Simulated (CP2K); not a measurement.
# CH4AlClN2O (SMILES N[C](=O)[Al]([NH2])[Cl]): GFN1-xTB

What is the energy change on altering one bond length of CH4AlClN2O at GFN1-xTB? 

The calculation is run with CP2K 2026.2.

1 further run of the same task is left out (it didn't finish).

**1. Starting point**

CH4AlClN2O has 10 atoms, charge 0, and is taken as a singlet. SMILES: `N[C](=O)[Al]([NH2])[Cl]`. Geometry: a rough force-field guess. This is one conformer, not always the lowest.

Bond lengths: N1–C2 1.471 Å, C2–O3 1.272 Å, C2–Al4 1.974 Å, Al4–N5 1.853 Å, Al4–Cl6 2.271 Å, N1–H7 1.001 Å, N1–H8 1.086 Å, N5–H9 0.986 Å, N5–H10 1.056 Å. Some angles: N1–C2–O3 119.7°, N1–C2–Al4 119.3°, O3–C2–Al4 120.9°, C2–Al4–N5 122.5°, C2–Al4–Cl6 117.5°, N5–Al4–Cl6 119.9°, C2–N1–H7 120.9°, C2–N1–H8 117.7°, Al4–N5–H9 108.8°, Al4–N5–H10 104.8°.

**2. Energy and gradient at GFN1-xTB**

Contents of qs.inp:

```
&GLOBAL
 PROJECT qs
 RUN_TYPE ENERGY_FORCE
 PRINT_LEVEL MEDIUM
&END

&FORCE_EVAL
 METHOD QS
 &DFT
  &QS
   METHOD XTB
   EPS_DEFAULT 1.0E-10
   &XTB
    GFN_TYPE 1
    CHECK_ATOMIC_CHARGES F
   &END
  &END
  # no periodic images
  &POISSON
   PERIODIC NONE
   POISSON_SOLVER ANALYTIC
  &END
  &SCF
   SCF_GUESS ATOMIC
   EPS_SCF 1.0E-06
   MAX_SCF 50
   &OT
    MINIMIZER DIIS
    PRECONDITIONER FULL_SINGLE_INVERSE
   &END
   &OUTER_SCF
    EPS_SCF 1.0E-06
    MAX_SCF 5
   &END
  &END
  # extra output
  &PRINT
   &MOMENTS
    PERIODIC F
    REFERENCE COM
    MAX_MOMENT 1
   &END
   &MO_CUBES
    NLUMO 3
    NHOMO -1
    WRITE_CUBE F
   &END
   &HIRSHFELD OFF
   &END
  &END
 &END
 &SUBSYS
  # vacuum box
  &CELL
   ABC 11.9 12.6 11.1
   PERIODIC NONE
  &END
  &COORD
   UNIT bohr
   N      1.1744648    -2.8937376    -1.4579237
   C     -1.0266882    -2.1389810     0.0621720
   O     -2.6972061    -3.7711375     0.6341921
   Al    -1.2903050     1.3774214     1.2763210
   N      1.0070351     3.8582538     0.3630164
   Cl    -4.7027724     2.3957948     3.6721158
   H      1.3426504    -4.6587418    -2.1146035
   H      2.5063438    -1.4301447    -1.9983854
   H      1.0843249     3.9516063    -1.4955293
   H      2.7593781     3.2129124     1.0642938
  &END
  &TOPOLOGY
   &CENTER_COORDINATES
   &END
  &END
 &END
 &PRINT
  &FORCES ON
  &END
 &END
&END
```

Command:

```sh
$ OMP_NUM_THREADS=1 cp2k.psmp -i qs.inp -o qs.out
```

Standard output:

```text
CP2K| version string:                                       CP2K version 2026.2
[...]
 GLOBAL| Method name                                                        CP2K
[...]
 GLOBAL| Run type                                                   ENERGY_FORCE
[...]
                             - Atoms:                                         10
[...]
                             - Spherical basis functions:                     42
[...]
 Number of electrons:                                                         34
[...]
     1 OT DIIS     0.80E-01    0.0     0.14611773       -20.6337482567 -2.06E+01
[...]
    18 OT DIIS     0.80E-01    0.0     0.00000088       -20.9780175538 -1.80E-10
  *** SCF run converged in    18 steps ***
[...]
 TB_DIPOLE| Moment [Debye]          5.03888888       0.31052583      -3.04903434
 TB_DIPOLE| Derivative [a.u.]       0.00000000       0.00000000       0.00000000
[...]
 ENERGY| Total FORCE_EVAL ( QS ) energy [hartree]            -20.978017553880491
 FORCES| Atomic forces [hartree/bohr]
 FORCES|   Atom     x               y               z               |f|
 FORCES|      1 -2.02664470E-02  5.98195354E-02  2.67458392E-02   6.85889613E-02
 FORCES|      2 -3.92758346E-03 -7.52107939E-02 -1.64243140E-02   7.70833803E-02
 FORCES|      3  5.78873400E-02  5.11758384E-02 -2.16250592E-02   8.02343676E-02
 FORCES|      4 -2.34895215E-02  1.41781177E-02  1.55621277E-02   3.15429304E-02
 FORCES|      5  7.85523155E-03 -1.38761796E-02  4.36226139E-02   4.64455107E-02
 FORCES|      6  2.85990620E-02 -7.54973902E-03 -1.93032570E-02   3.53202582E-02
 FORCES|      7 -1.62072943E-03 -1.10725898E-03 -5.32305305E-04   2.03374907E-03
 FORCES|      8 -3.42341924E-02 -3.97616207E-02  1.27107570E-02   5.39863849E-02
 FORCES|      9  7.39832108E-03  1.84020470E-03 -2.71026078E-02   2.81544465E-02
 FORCES|     10 -1.82014809E-02  1.04918960E-02 -1.36537944E-02   2.50559352E-02
 FORCES| Sum     1.24900090E-16 -2.25514052E-16  5.55111512E-17
 FORCES| Total atomic force                                       2.63700793E-16
[...]
```

Wall time 0.98 s (1 thread of Intel Xeon 6975P-C (Granite Rapids), shared host); peak memory 0.19 GiB.

**3. The distorted shape, same level**

Contents of molecule.inp:

```
&GLOBAL
 PROJECT_NAME molecule
 RUN_TYPE ENERGY_FORCE
 PRINT_LEVEL MEDIUM
&END GLOBAL
&FORCE_EVAL
 METHOD QUICKSTEP
 &DFT
  CHARGE 0
  MULTIPLICITY 1
  &QS
   METHOD XTB
   EPS_DEFAULT 1.0E-10
   &XTB
    GFN_TYPE 1
    CHECK_ATOMIC_CHARGES F
   &END XTB
  &END QS
  &POISSON
   PERIODIC NONE
   POISSON_SOLVER ANALYTIC
  &END POISSON
  &SCF
   SCF_GUESS ATOMIC
   EPS_SCF 1.0E-06
   MAX_SCF 50
   &OT ON
    MINIMIZER DIIS
    PRECONDITIONER FULL_SINGLE_INVERSE
   &END OT
   &OUTER_SCF
    EPS_SCF 1.0E-06
    MAX_SCF 5
   &END OUTER_SCF
  &END SCF
  &PRINT
   &MOMENTS
    PERIODIC F
    REFERENCE COM
    MAX_MOMENT 1
   &END MOMENTS
   &MO_CUBES
    NLUMO 3
    NHOMO -1
    WRITE_CUBE F
   &END MO_CUBES
   &HIRSHFELD OFF
   &END HIRSHFELD
  &END PRINT
 &END DFT
 &SUBSYS
  &CELL
   ABC [angstrom] 11.9 12.6 11.1
   PERIODIC NONE
  &END CELL
  &COORD
   UNIT bohr
   N      1.3076319    -2.7474010    -1.5119604
   C     -0.8935211    -1.9926444     0.0081353
   O     -2.5640390    -3.6248008     0.5801554
   Al    -1.1571379     1.5237580     1.2222843
   N      1.1402022     4.0045904     0.3089797
   Cl    -4.5696053     2.5421314     3.6180791
   H      1.4758175    -4.5124052    -2.1686403
   H      2.5063438    -1.4301447    -1.9983854
   H      1.2174920     4.0979429    -1.5495660
   H      2.8925452     3.3592490     1.0102570
  &END COORD
  &TOPOLOGY
   &CENTER_COORDINATES
   &END CENTER_COORDINATES
  &END TOPOLOGY
 &END SUBSYS
 &PRINT
  &FORCES ON
  &END FORCES
 &END PRINT
&END FORCE_EVAL
```

Command:

```sh
$ OMP_NUM_THREADS=1 cp2k.psmp -i molecule.inp > molecule.out 2>&1
```

Standard output:

```text
CP2K| version string:                                       CP2K version 2026.2
[...]
 GLOBAL| Method name                                                        CP2K
[...]
 GLOBAL| Run type                                                   ENERGY_FORCE
[...]
                             - Atoms:                                         10
[...]
                             - Spherical basis functions:                     42
[...]
 Number of electrons:                                                         34
[...]
     1 OT DIIS     0.80E-01    0.0     0.14567688       -20.6396387476 -2.06E+01
[...]
    19 OT DIIS     0.80E-01    0.0     0.00000070       -20.9821770108 -7.21E-11
  *** SCF run converged in    19 steps ***
[...]
 TB_DIPOLE| Moment [Debye]          4.96667285       0.33044917      -2.99444753
 TB_DIPOLE| Derivative [a.u.]       0.00000000       0.00000000       0.00000000
[...]
 ENERGY| Total FORCE_EVAL ( QS ) energy [hartree]            -20.982177010853999
 FORCES| Atomic forces [hartree/bohr]
 FORCES|   Atom     x               y               z               |f|
 FORCES|      1 -6.72295700E-02  6.41180690E-03  4.49337644E-02   8.11170114E-02
 FORCES|      2 -4.62067850E-03 -7.71435153E-02 -1.63369132E-02   7.89896661E-02
 FORCES|      3  5.72461629E-02  5.16439745E-02 -2.11571434E-02   7.99490337E-02
 FORCES|      4 -2.35567080E-02  1.44182153E-02  1.56583005E-02   3.17487921E-02
 FORCES|      5  7.70583974E-03 -1.37881623E-02  4.37513088E-02   4.65152707E-02
 FORCES|      6  2.86887319E-02 -7.62266520E-03 -1.93765759E-02   3.54485551E-02
 FORCES|      7 -3.43443131E-03 -1.74674282E-03  7.17349756E-04   3.91931367E-03
 FORCES|      8  1.59736293E-02  1.56421944E-02 -7.37283641E-03   2.35413210E-02
 FORCES|      9  7.41842258E-03  1.76057782E-03 -2.71251724E-02   2.81763661E-02
 FORCES|     10 -1.81913986E-02  1.04243166E-02 -1.36920821E-02   2.50412954E-02
 FORCES| Sum     2.08166817E-17 -1.30104261E-16  2.72351586E-16
 FORCES| Total atomic force                                       3.02548904E-16
[...]
```

It took 1 s on 1 thread of Intel Xeon 6975P-C (Granite Rapids), shared host; peak memory 0.19 GiB.

**4. Summary of results**

At GFN1-xTB:

| quantity | value |
| --- | --- |
| first shape: total energy | -20.97802 Eh |
| first shape: dipole moment (from atomic charges alone) | 5.90 D |
| first shape: HOMO energy | -11.16 eV |
| first shape: dispersion energy | -9.34 kJ/mol |
| first shape: largest force on an atom | 4.126 eV/Å |
| distorted shape: total energy | -20.98218 Eh |
| distorted shape: dipole moment (from atomic charges alone) | 5.81 D |
| distorted shape: HOMO energy | -11.16 eV |
| distorted shape: dispersion energy | -9.34 kJ/mol |
| distorted shape: largest force on an atom | 4.171 eV/Å |
| energy change with the N1–H8 bond shortened from 1.086 to 0.977 Å | -0.113 eV |

With the N1–H8 bond shortened from 1.086 to 0.977 Å the energy falls by 0.11 eV (10.9 kJ/mol). The first shape isn't relaxed at this level, so the change isn't measured from a minimum. The largest force (first shape) is 4.13 eV/Å: the shape isn't a stationary point for this species at this level. The dipole (first shape) comes from point charges on the atoms alone, without atomic dipoles, so it is partial. The dipole (distorted shape) comes from point charges on the atoms alone, without atomic dipoles, so it is partial.
